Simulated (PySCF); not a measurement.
# C3H5F3Si: core binding energies at several levels of theory, part 2 of 4

PySCF 2.14.0. Atoms count from 0.

## 5. Core holes by ΔSCF: PBE0, X2C

Job settings and geometry (Å):

```
{"job": {"kind": "xps", "xc": "PBE0"}, "charge": 0, "multiplicity": 1}
F     -2.095508    -1.284889    -0.269727
C     -1.516597    -0.075370    -0.160270
F     -1.617042     0.325734     1.130739
C     -0.064693    -0.138961    -0.543466
F      0.047199    -0.414989    -1.877297
C      0.844598     0.973316    -0.041319
Si     1.271266    -0.708539     0.656658
H     -2.076418     0.634992    -0.796965
H      1.509377     1.375817    -0.814069
H      0.386115     1.742341     0.590072
H      0.920892    -1.045885     2.055003
H      2.433338    -1.409446     0.064315
```

Method: delta-SCF UKS PBE0, pcX-2 on the ionised atom, pcseg-1 elsewhere, spin-free X2C.

The program printed:

```text
ground state, core basis on atom 0 (F), 158 functions
  cycle   1  E = -706.46778764  |g| = 7.48e-01
  cycle   2  E = -706.37103623  |g| = 1.10e+00
  cycle   3  E = -706.56378930  |g| = 6.40e-02
  cycle   4  E = -706.56422484  |g| = 4.27e-02
  cycle   5  E = -706.56468396  |g| = 5.62e-03
  cycle   6  E = -706.56468960  |g| = 1.63e-03
  cycle   7  E = -706.56469031  |g| = 4.69e-04
  E(ground) = -706.56446787 Eh
hole in F 1s of atom 0
  cycle   1  E = -680.22290970  |g| = 2.60e+00
  cycle   2  E = -680.18327150  |g| = 2.09e+00
  cycle   3  E = -681.06141879  |g| = 4.11e-01
  cycle   4  E = -681.09031033  |g| = 2.83e-01
  cycle   5  E = -681.12172141  |g| = 3.35e-02
  cycle   6  E = -681.12199313  |g| = 1.66e-02
  cycle   7  E = -681.12210114  |g| = 2.45e-03
  cycle   8  E = -681.12210334  |g| = 1.03e-03
  cycle   9  E = -681.12210491  |g| = 2.49e-04
  E(ion) = -681.12201508 Eh   <S^2> = 0.7556   hole on atom = 1.000   binding energy = 692.324 eV
ground state, core basis on atom 1 (C), 158 functions
  cycle   1  E = -706.52091680  |g| = 9.72e-02
  cycle   2  E = -706.51983328  |g| = 1.14e-01
  cycle   3  E = -706.52185729  |g| = 1.53e-02
  cycle   4  E = -706.52189041  |g| = 5.65e-03
  cycle   5  E = -706.52189654  |g| = 3.84e-04
  E(ground) = -706.52182547 Eh
hole in C 1s of atom 1
  cycle   1  E = -695.13173357  |g| = 1.51e+00
  cycle   2  E = -692.28862321  |g| = 2.76e+00
  cycle   3  E = -695.50888381  |g| = 5.85e-01
  cycle   4  E = -695.62767319  |g| = 3.38e-01
  cycle   5  E = -695.66686287  |g| = 9.44e-02
  cycle   6  E = -695.66997893  |g| = 2.60e-02
  cycle   7  E = -695.67024526  |g| = 8.02e-03
  cycle   8  E = -695.67027631  |g| = 3.30e-03
  cycle   9  E = -695.67028305  |g| = 1.54e-03
  cycle  10  E = -695.67028545  |g| = 8.29e-04
  cycle  11  E = -695.67028479  |g| = 2.37e-04
  E(ion) = -695.67020798 Eh   <S^2> = 0.7656   hole on atom = 1.000   binding energy = 295.288 eV
ground state, core basis on atom 2 (F), 158 functions
  cycle   1  E = -706.56350772  |g| = 1.12e-01
  cycle   2  E = -706.56329062  |g| = 5.40e-02
  cycle   3  E = -706.56338084  |g| = 4.84e-02
  cycle   4  E = -706.56371500  |g| = 1.70e-03
  cycle   5  E = -706.56371545  |g| = 6.11e-04
  cycle   6  E = -706.56371640  |g| = 6.64e-05
  E(ground) = -706.56339423 Eh
hole in F 1s of atom 2
  cycle   1  E = -680.21365071  |g| = 2.60e+00
  cycle   2  E = -680.25870419  |g| = 2.05e+00
  cycle   3  E = -681.06692757  |g| = 3.86e-01
  cycle   4  E = -681.08168319  |g| = 3.03e-01
  cycle   5  E = -681.11151770  |g| = 2.41e-02
  cycle   6  E = -681.11165590  |g| = 1.39e-02
  cycle   7  E = -681.11175600  |g| = 1.51e-03
  cycle   8  E = -681.11175588  |g| = 7.04e-04
  cycle   9  E = -681.11175610  |g| = 3.58e-04
  E(ion) = -681.11155112 Eh   <S^2> = 0.7554   hole on atom = 1.000   binding energy = 692.580 eV
ground state, core basis on atom 3 (C), 158 functions
  cycle   1  E = -706.52115592  |g| = 9.22e-02
  cycle   2  E = -706.52019372  |g| = 1.05e-01
  cycle   3  E = -706.52197107  |g| = 1.73e-02
  cycle   4  E = -706.52202127  |g| = 3.82e-03
  cycle   5  E = -706.52202599  |g| = 7.84e-04
  cycle   6  E = -706.52202593  |g| = 1.75e-04
  E(ground) = -706.52161292 Eh
hole in C 1s of atom 3
  cycle   1  E = -695.20620958  |g| = 1.53e+00
  cycle   2  E = -694.33444548  |g| = 2.04e+00
  cycle   3  E = -695.73131987  |g| = 3.65e-01
  cycle   4  E = -695.76522345  |g| = 2.09e-01
  cycle   5  E = -695.77859644  |g| = 3.67e-02
  cycle   6  E = -695.77914192  |g| = 8.93e-03
  cycle   7  E = -695.77917843  |g| = 3.34e-03
  cycle   8  E = -695.77918685  |g| = 1.61e-03
  cycle   9  E = -695.77918995  |g| = 6.89e-04
  cycle  10  E = -695.77918902  |g| = 2.58e-04
  E(ion) = -695.77872942 Eh   <S^2> = 0.7671   hole on atom = 1.000   binding energy = 292.329 eV
ground state, core basis on atom 4 (F), 158 functions
  cycle   1  E = -706.56511607  |g| = 1.14e-01
  cycle   2  E = -706.56470660  |g| = 6.68e-02
  cycle   3  E = -706.56500746  |g| = 5.20e-02
  cycle   4  E = -706.56544347  |g| = 2.45e-03
  cycle   5  E = -706.56544540  |g| = 7.24e-04
  cycle   6  E = -706.56544481  |g| = 8.65e-05
  E(ground) = -706.56513380 Eh
hole in F 1s of atom 4
  cycle   1  E = -680.23209947  |g| = 2.60e+00
  cycle   2  E = -680.15196112  |g| = 2.12e+00
  cycle   3  E = -681.07478997  |g| = 4.13e-01
  cycle   4  E = -681.10995835  |g| = 2.73e-01
  cycle   5  E = -681.14299687  |g| = 3.77e-02
  cycle   6  E = -681.14339859  |g| = 1.75e-02
  cycle   7  E = -681.14351059  |g| = 3.10e-03
  cycle   8  E = -681.14351525  |g| = 7.50e-04
  cycle   9  E = -681.14351596  |g| = 3.21e-04
  E(ion) = -681.14308824 Eh   <S^2> = 0.7559   hole on atom = 1.000   binding energy = 691.769 eV
ground state, core basis on atom 5 (C), 158 functions
  cycle   1  E = -706.51558060  |g| = 8.19e-02
  cycle   2  E = -706.51490616  |g| = 8.70e-02
  cycle   3  E = -706.51608713  |g| = 1.90e-02
  cycle   4  E = -706.51614519  |g| = 4.16e-03
  cycle   5  E = -706.51615023  |g| = 5.25e-04
  cycle   6  E = -706.51614951  |g| = 1.06e-04
  E(ground) = -706.51593734 Eh
hole in C 1s of atom 5
  cycle   1  E = -695.27761056  |g| = 1.52e+00
  cycle   2  E = -694.76198092  |g| = 1.73e+00
  cycle   3  E = -695.81494736  |g| = 2.98e-01
  cycle   4  E = -695.84174443  |g| = 1.63e-01
  cycle   5  E = -695.85000420  |g| = 3.25e-02
  cycle   6  E = -695.85039703  |g| = 6.75e-03
  cycle   7  E = -695.85042111  |g| = 2.47e-03
  cycle   8  E = -695.85042577  |g| = 1.32e-03
  cycle   9  E = -695.85042684  |g| = 5.92e-04
  cycle  10  E = -695.85042656  |g| = 1.80e-04
  E(ion) = -695.85022013 Eh   <S^2> = 0.7651   hole on atom = 1.000   binding energy = 290.229 eV
ground state, core basis on atom 6 (Si), 169 functions
  cycle   1  E = -706.58105961  |g| = 2.08e-01
  cycle   2  E = -706.58107128  |g| = 3.05e-02
  cycle   3  E = -706.58099451  |g| = 3.10e-02
  cycle   4  E = -706.58121239  |g| = 6.30e-03
  cycle   5  E = -706.58122088  |g| = 9.98e-04
  cycle   6  E = -706.58122048  |g| = 1.54e-04
  E(ground) = -706.58100620 Eh
hole in Si 1s of atom 6
  cycle   1  E = -637.70834478  |g| = 4.39e+00
  cycle   2  E = -638.07567855  |g| = 1.93e+00
  cycle   3  E = -638.55618244  |g| = 6.54e-01
  cycle   4  E = -638.74729594  |g| = 2.88e-01
  cycle   5  E = -638.78801702  |g| = 7.57e-02
  cycle   6  E = -638.79051905  |g| = 1.70e-02
  cycle   7  E = -638.79059340  |g| = 8.05e-03
  cycle   8  E = -638.79061604  |g| = 1.29e-03
  cycle   9  E = -638.79061742  |g| = 5.76e-04
  cycle  10  E = -638.79061659  |g| = 2.77e-04
  E(ion) = -638.79035189 Eh   <S^2> = 0.7524   hole on atom = 1.000   binding energy = 1844.678 eV
hole in Si 2p of atom 6
  cycle   1  E = -702.31824932  |g| = 1.23e+00
  cycle   2  E = -702.32198134  |g| = 9.69e-01
  cycle   3  E = -702.61651513  |g| = 2.41e-01
  cycle   4  E = -702.64500901  |g| = 8.86e-02
  cycle   5  E = -702.64826082  |g| = 2.75e-02
  cycle   6  E = -702.64859330  |g| = 6.92e-03
  cycle   7  E = -702.64860855  |g| = 1.53e-03
  cycle   8  E = -702.64860992  |g| = 7.06e-04
  cycle   9  E = -702.64861090  |g| = 3.30e-04
  E(ion) = -702.64833828 Eh   <S^2> = 0.7528   hole on atom = 1.002   binding energy = 107.013 eV
  2p3/2 = 106.825 eV   2p1/2 = 107.441 eV
```


Binding energies by hole, beside the orbital energy of the ground state; the difference holds orbital relaxation and, for a density functional, its self-interaction error:

```csv
hole,stands for,environment,ΔSCF (eV; 2p as the shell's mean),−ε (eV),⟨S²⟩
F1s on F0,F0,fluorine of a CF2 group,692.32,675.0,0.756
C1s on C1,C1,sp3 CH bonded to 2 F,295.29,283.0,0.766
F1s on F2,F2,fluorine of a CF2 group,692.58,675.2,0.755
C1s on C3,C3,three-membered-ring carbon bearing a halogen,292.33,281.0,0.767
F1s on F4,F4,fluorine on an sp3 carbon,691.77,674.8,0.756
C1s on C5,C5,three-membered-ring carbon,290.23,278.8,0.765
Si1s on Si6,Si6,"silicon bonded to 2 C, 2 H, in a 3-membered ring",1844.68,1807.1,0.752
Si2p on Si6,Si6,"silicon bonded to 2 C, 2 H, in a 3-membered ring",107.03,100.0,0.753
```

With the spin-orbit splitting: Si6 2p3/2 106.83, 2p1/2 107.44 eV. The table gives each 2p level as the mean over the whole 2p shell (two parts 2p3/2, one part 2p1/2), which differs a little from the single hole in the log.

## 6. Core holes by ΔSCF: PBE, X2C

The job, as its differences from that of step 5:

```diff
@@ -1,2 +1,2 @@
-{"job": {"kind": "xps", "xc": "PBE0"}, "charge": 0, "multiplicity": 1}
+{"job": {"kind": "xps", "xc": "PBE"}, "charge": 0, "multiplicity": 1}
 F     -2.095508    -1.284889    -0.269727
```

With the program's defaults for keys left out, this is: delta-SCF UKS PBE, pcX-2 on the ionised atom, pcseg-1 elsewhere, spin-free X2C.

The program printed:

```text
ground state, core basis on atom 0 (F), 158 functions
  cycle   1  E = -706.43363862  |g| = 7.61e-01
  cycle   2  E = -706.17529926  |g| = 1.43e+00
  cycle   3  E = -706.53506074  |g| = 8.20e-02
  cycle   4  E = -706.53569179  |g| = 6.01e-02
  cycle   5  E = -706.53642202  |g| = 1.11e-02
  cycle   6  E = -706.53645871  |g| = 3.17e-03
  cycle   7  E = -706.53646099  |g| = 8.47e-04
  cycle   8  E = -706.53646052  |g| = 3.27e-04
  E(ground) = -706.53613285 Eh
hole in F 1s of atom 0
  cycle   1  E = -680.20176827  |g| = 2.61e+00
  cycle   2  E = -678.48714137  |g| = 2.77e+00
  cycle   3  E = -680.53677845  |g| = 1.05e+00
  cycle   4  E = -681.03678300  |g| = 4.23e-01
  cycle   5  E = -681.08896216  |g| = 2.03e-01
  cycle   6  E = -681.10360095  |g| = 7.24e-02
  cycle   7  E = -681.10548049  |g| = 1.66e-02
  cycle   8  E = -681.10559205  |g| = 3.98e-03
  cycle   9  E = -681.10560021  |g| = 7.46e-04
  cycle  10  E = -681.10559978  |g| = 3.83e-04
  E(ion) = -681.10548332 Eh   <S^2> = 0.7546   hole on atom = 1.000   binding energy = 692.003 eV
ground state, core basis on atom 1 (C), 158 functions
  cycle   1  E = -706.49240882  |g| = 1.06e-01
  cycle   2  E = -706.48957167  |g| = 1.53e-01
  cycle   3  E = -706.49326403  |g| = 3.00e-02
  cycle   4  E = -706.49337324  |g| = 1.43e-02
  cycle   5  E = -706.49342397  |g| = 1.16e-03
  cycle   6  E = -706.49342451  |g| = 4.42e-04
  E(ground) = -706.49329790 Eh
hole in C 1s of atom 1
  cycle   1  E = -695.12406455  |g| = 1.52e+00
  cycle   2  E = -688.41015553  |g| = 3.57e+00
  cycle   3  E = -695.27215828  |g| = 9.36e-01
  cycle   4  E = -695.53101282  |g| = 6.30e-01
  cycle   5  E = -695.65554933  |g| = 1.57e-01
  cycle   6  E = -695.66405100  |g| = 6.99e-02
  cycle   7  E = -695.66619216  |g| = 2.14e-02
  cycle   8  E = -695.66636129  |g| = 6.86e-03
  cycle   9  E = -695.66637586  |g| = 3.24e-03
  cycle  10  E = -695.66637976  |g| = 7.20e-04
  cycle  11  E = -695.66638077  |g| = 3.82e-04
  E(ion) = -695.66624670 Eh   <S^2> = 0.7624   hole on atom = 1.000   binding energy = 294.619 eV
ground state, core basis on atom 2 (F), 158 functions
  cycle   1  E = -706.53524753  |g| = 1.40e-01
  cycle   2  E = -706.53435355  |g| = 9.01e-02
  cycle   3  E = -706.53429773  |g| = 9.18e-02
  cycle   4  E = -706.53554152  |g| = 6.11e-03
  cycle   5  E = -706.53555349  |g| = 1.29e-03
  cycle   6  E = -706.53555374  |g| = 2.87e-04
  E(ground) = -706.53508495 Eh
hole in F 1s of atom 2
  cycle   1  E = -680.19352829  |g| = 2.61e+00
  cycle   2  E = -678.51917458  |g| = 2.77e+00
  cycle   3  E = -680.55741586  |g| = 1.05e+00
  cycle   4  E = -681.03840838  |g| = 4.14e-01
  cycle   5  E = -681.08101911  |g| = 2.04e-01
  cycle   6  E = -681.09362514  |g| = 7.77e-02
  cycle   7  E = -681.09568329  |g| = 1.87e-02
  cycle   8  E = -681.09586794  |g| = 4.15e-03
  cycle   9  E = -681.09587755  |g| = 7.19e-04
  cycle  10  E = -681.09587745  |g| = 4.47e-04
  E(ion) = -681.09558681 Eh   <S^2> = 0.7544   hole on atom = 1.000   binding energy = 692.244 eV
ground state, core basis on atom 3 (C), 158 functions
  cycle   1  E = -706.49224884  |g| = 9.83e-02
  cycle   2  E = -706.48982329  |g| = 1.35e-01
  cycle   3  E = -706.49280195  |g| = 3.44e-02
  cycle   4  E = -706.49300803  |g| = 1.01e-02
  cycle   5  E = -706.49303674  |g| = 1.98e-03
  cycle   6  E = -706.49303824  |g| = 5.01e-04
  cycle   7  E = -706.49303621  |g| = 1.32e-04
  E(ground) = -706.49250234 Eh
hole in C 1s of atom 3
  cycle   1  E = -695.19370258  |g| = 1.54e+00
  cycle   2  E = -691.72060997  |g| = 3.03e+00
  cycle   3  E = -695.51325034  |g| = 7.38e-01
  cycle   4  E = -695.64931685  |g| = 5.87e-01
  cycle   5  E = -695.75854258  |g| = 1.43e-01
  cycle   6  E = -695.76658001  |g| = 4.86e-02
  cycle   7  E = -695.76748018  |g| = 1.92e-02
  cycle   8  E = -695.76761189  |g| = 4.66e-03
  cycle   9  E = -695.76762204  |g| = 1.33e-03
  cycle  10  E = -695.76762187  |g| = 6.47e-04
  cycle  11  E = -695.76762311  |g| = 1.76e-04
  E(ion) = -695.76702709 Eh   <S^2> = 0.7635   hole on atom = 1.000   binding energy = 291.855 eV
ground state, core basis on atom 4 (F), 158 functions
  cycle   1  E = -706.53666825  |g| = 1.42e-01
  cycle   2  E = -706.53506629  |g| = 1.12e-01
  cycle   3  E = -706.53561884  |g| = 9.58e-02
  cycle   4  E = -706.53712879  |g| = 7.22e-03
  cycle   5  E = -706.53713953  |g| = 1.60e-03
  cycle   6  E = -706.53714239  |g| = 3.30e-04
  E(ground) = -706.53672352 Eh
hole in F 1s of atom 4
  cycle   1  E = -680.20972380  |g| = 2.62e+00
  cycle   2  E = -679.26635117  |g| = 2.65e+00
  cycle   3  E = -680.75708875  |g| = 8.51e-01
  cycle   4  E = -680.97619376  |g| = 5.73e-01
  cycle   5  E = -681.11943731  |g| = 1.22e-01
  cycle   6  E = -681.12257610  |g| = 7.72e-02
  cycle   7  E = -681.12463078  |g| = 1.33e-02
  cycle   8  E = -681.12471919  |g| = 3.27e-03
  cycle   9  E = -681.12472258  |g| = 1.71e-03
  cycle  10  E = -681.12472389  |g| = 1.84e-04
  E(ion) = -681.12415814 Eh   <S^2> = 0.7547   hole on atom = 1.000   binding energy = 691.511 eV
ground state, core basis on atom 5 (C), 158 functions
  cycle   1  E = -706.48764989  |g| = 8.67e-02
  cycle   2  E = -706.48630523  |g| = 1.01e-01
  cycle   3  E = -706.48778267  |g| = 4.05e-02
  cycle   4  E = -706.48806889  |g| = 8.51e-03
  cycle   5  E = -706.48808317  |g| = 1.31e-03
  cycle   6  E = -706.48808255  |g| = 2.48e-04
  E(ground) = -706.48777796 Eh
hole in C 1s of atom 5
  cycle   1  E = -695.26257465  |g| = 1.53e+00
  cycle   2  E = -693.99974835  |g| = 2.21e+00
  cycle   3  E = -695.75592462  |g| = 4.51e-01
  cycle   4  E = -695.78567870  |g| = 3.93e-01
  cycle   5  E = -695.83437230  |g| = 7.46e-02
  cycle   6  E = -695.83656336  |g| = 1.64e-02
  cycle   7  E = -695.83666692  |g| = 4.78e-03
  cycle   8  E = -695.83667660  |g| = 2.38e-03
  cycle   9  E = -695.83667712  |g| = 5.02e-04
  cycle  10  E = -695.83667668  |g| = 2.11e-04
  E(ion) = -695.83639010 Eh   <S^2> = 0.7622   hole on atom = 1.000   binding energy = 289.839 eV
ground state, core basis on atom 6 (Si), 169 functions
  cycle   1  E = -706.55395456  |g| = 2.67e-01
  cycle   2  E = -706.55388922  |g| = 4.63e-02
  cycle   3  E = -706.55342972  |g| = 5.59e-02
  cycle   4  E = -706.55409741  |g| = 1.80e-02
  cycle   5  E = -706.55418233  |g| = 2.68e-03
  cycle   6  E = -706.55418305  |g| = 6.26e-04
  cycle   7  E = -706.55418460  |g| = 1.39e-04
  E(ground) = -706.55388762 Eh
hole in Si 1s of atom 6
  cycle   1  E = -637.71695346  |g| = 4.42e+00
  cycle   2  E = -637.34595736  |g| = 2.47e+00
  cycle   3  E = -638.00306584  |g| = 1.14e+00
  cycle   4  E = -638.66017178  |g| = 5.51e-01
  cycle   5  E = -638.78201181  |g| = 2.45e-01
  cycle   6  E = -638.80710280  |g| = 5.48e-02
  cycle   7  E = -638.80768234  |g| = 3.14e-02
  cycle   8  E = -638.80807680  |g| = 6.03e-03
  cycle   9  E = -638.80808849  |g| = 2.46e-03
  cycle  10  E = -638.80808980  |g| = 8.18e-04
  cycle  11  E = -638.80809085  |g| = 2.32e-04
  E(ion) = -638.80772900 Eh   <S^2> = 0.7517   hole on atom = 1.000   binding energy = 1843.467 eV
hole in Si 2p of atom 6
  cycle   1  E = -702.30286646  |g| = 1.23e+00
  cycle   2  E = -701.86778223  |g| = 1.38e+00
  cycle   3  E = -702.50711269  |g| = 4.72e-01
  cycle   4  E = -702.62130568  |g| = 1.80e-01
  cycle   5  E = -702.63300829  |g| = 8.07e-02
  cycle   6  E = -702.63579763  |g| = 2.44e-02
  cycle   7  E = -702.63603307  |g| = 5.73e-03
  cycle   8  E = -702.63604346  |g| = 2.05e-03
  cycle   9  E = -702.63604632  |g| = 8.38e-04
  cycle  10  E = -702.63604603  |g| = 2.39e-04
  E(ion) = -702.63567389 Eh   <S^2> = 0.7518   hole on atom = 1.002   binding energy = 106.620 eV
  2p3/2 = 106.429 eV   2p1/2 = 107.052 eV
```


The holes in one table. −ε is the ground-state orbital energy:

```csv
hole,stands for,environment,ΔSCF (eV; 2p as the shell's mean),−ε (eV),⟨S²⟩
F1s on F0,F0,fluorine of a CF2 group,692.00,661.0,0.755
C1s on C1,C1,sp3 CH bonded to 2 F,294.62,273.5,0.762
F1s on F2,F2,fluorine of a CF2 group,692.24,661.2,0.754
C1s on C3,C3,three-membered-ring carbon bearing a halogen,291.86,271.6,0.763
F1s on F4,F4,fluorine on an sp3 carbon,691.51,660.8,0.755
C1s on C5,C5,three-membered-ring carbon,289.84,269.6,0.762
Si1s on Si6,Si6,"silicon bonded to 2 C, 2 H, in a 3-membered ring",1843.47,1783.8,0.752
Si2p on Si6,Si6,"silicon bonded to 2 C, 2 H, in a 3-membered ring",106.64,94.5,0.752
```

With the spin-orbit splitting: Si6 2p3/2 106.43, 2p1/2 107.05 eV. The table gives each 2p level as the mean over the whole 2p shell (two parts 2p3/2, one part 2p1/2), which differs a little from the single hole in the log.

(Part 2 of 4 ends here.)

Run times: 9 timed runs behind this (inputs of 12 atoms) took 38 to 81 s of wall time each (median 60 s), on one thread of Arm Neoverse V1. The hosts were shared with other jobs, which can slow a run.
